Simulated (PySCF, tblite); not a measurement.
# C₄H₁₁BF₃P: geometry, infrared bands and NMR shifts

Wanted: the infrared bands and NMR shifts of C₄H₁₁BF₃P (`[BH3-][P@H+](C)CCC(F)(F)F`), by calculation.

Programs: tblite 0.8.0 and PySCF 2.14.0, with density-fitted response routines of our own. Each step states its level of theory. These are calculated values for one molecule in the gas phase, unless marked as measured. Atoms count from 0, in the outputs and in this text.

### Step 1. The starting structure

20 atoms, charge 0, multiplicity 1; geometry from: force field or distance geometry start.

Bonds of the start (Å): B0–P1 1.88, P1–C2 1.82, P1–C3 1.82, C3–C4 1.52, C4–C5 1.52, C5–F6 1.38, C5–F7 1.38, C5–F8 1.38, B0–H9 1.19, B0–H10 1.20, B0–H11 1.19, P1–H12 1.39, C2–H13 1.10, C2–H14 1.12, C2–H15 1.10, C3–H16 1.11, C3–H17 1.11, C4–H18 1.12, C4–H19 1.11.

### Step 2. Geometry optimisation with GFN2-xTB

Job settings and geometry (Å):

```
{"job": {"kind": "relax", "xc": "GFN2-xTB", "basis": "xTB"}, "charge": 0, "multiplicity": 1}
B     -1.986900     1.146200    -0.061400
P     -1.111300    -0.499100    -0.339200
C     -1.889500    -1.783500     0.689900
C      0.647400    -0.363500     0.128400
C      1.383100     0.599100    -0.783900
C      2.865500     0.707400    -0.446100
F      3.028300     1.168300     0.849300
F      3.489500    -0.521300    -0.566600
F      3.484400     1.596300    -1.306500
H     -1.737500     1.889100    -0.950600
H     -3.175100     0.965500    -0.030500
H     -1.643200     1.625000     0.971800
H     -1.209600    -0.869700    -1.674700
H     -1.823800    -1.499300     1.754700
H     -2.969100    -1.865200     0.400200
H     -1.389500    -2.749600     0.537700
H      1.105900    -1.377700     0.070300
H      0.710200    -0.027000     1.189400
H      0.925500     1.613600    -0.706400
H      1.290500     0.256200    -1.837300
```

Started as:

```
OMP_NUM_THREADS=1 python probes_run.py task.json out
```

One launch serves the whole session: the jobs run in the order shown.

After this run come: Vibrational analysis with GFN2-xTB; Chemical shifts: PBE0/pcSseg-1.

**Question.** After this job, these run on its result: GFN2-xTB harmonic vibrations, gas phase; GIAO PBE0/pcSseg-1 NMR shielding, non-relativistic, gas phase. Predict these results of the whole session: strongest single infrared mode (GFN2-xTB); zero-point energy (GFN2-xTB); 13C shifts against TMS (PBE0/pcSseg-1); 1H shifts against TMS (PBE0/pcSseg-1); 11B shifts against BF3·OEt2 (PBE0/pcSseg-1); 31P shifts against H3PO4 (PBE0/pcSseg-1); 19F shifts against CFCl3 (PBE0/pcSseg-1).

**Answer**, as computed:

| quantity | value |
| --- | --- |
| strongest single infrared mode (GFN2-xTB) | 2248 cm⁻¹, 295 km/mol |
| zero-point energy (GFN2-xTB) | 90.5 kcal/mol |
| 13C shifts against TMS (PBE0/pcSseg-1) | 135.8, 34.4, 23.6, 10.9 ppm |
| 1H shifts against TMS (PBE0/pcSseg-1) | 4.61, 2.66, 1.97, 1.87, 1.66, 1.39, 0.72 ppm |
| 11B shifts against BF3·OEt2 (PBE0/pcSseg-1) | -51.8 ppm |
| 31P shifts against H3PO4 (PBE0/pcSseg-1) | -40.5 ppm |
| 19F shifts against CFCl3 (PBE0/pcSseg-1) | -87.0 ppm |

In words: Over 71 steps the energy fell by 0.524 eV; of the bonded pairs, C5–F6 (with another pair as far) changed most, 1.385 to 1.341 Å. All 54 modes are real, so the xTB geometry is a minimum. The strongest single mode, at 2248 cm⁻¹, moves mainly H12. Unscaled tight-binding wavenumbers are off by several per cent, some by more. Its intensities can rank the bands wrongly. At PBE0/pcSseg-1: The largest span, 177 ppm, is at F6, F7, F8, where the paramagnetic term is -214 ppm.

Cost: one of the runs behind this, the PBE0/pcSseg-1 NMR shielding run (20 atoms in its input), needed 2.2 min of wall time on one thread (processor not recorded).
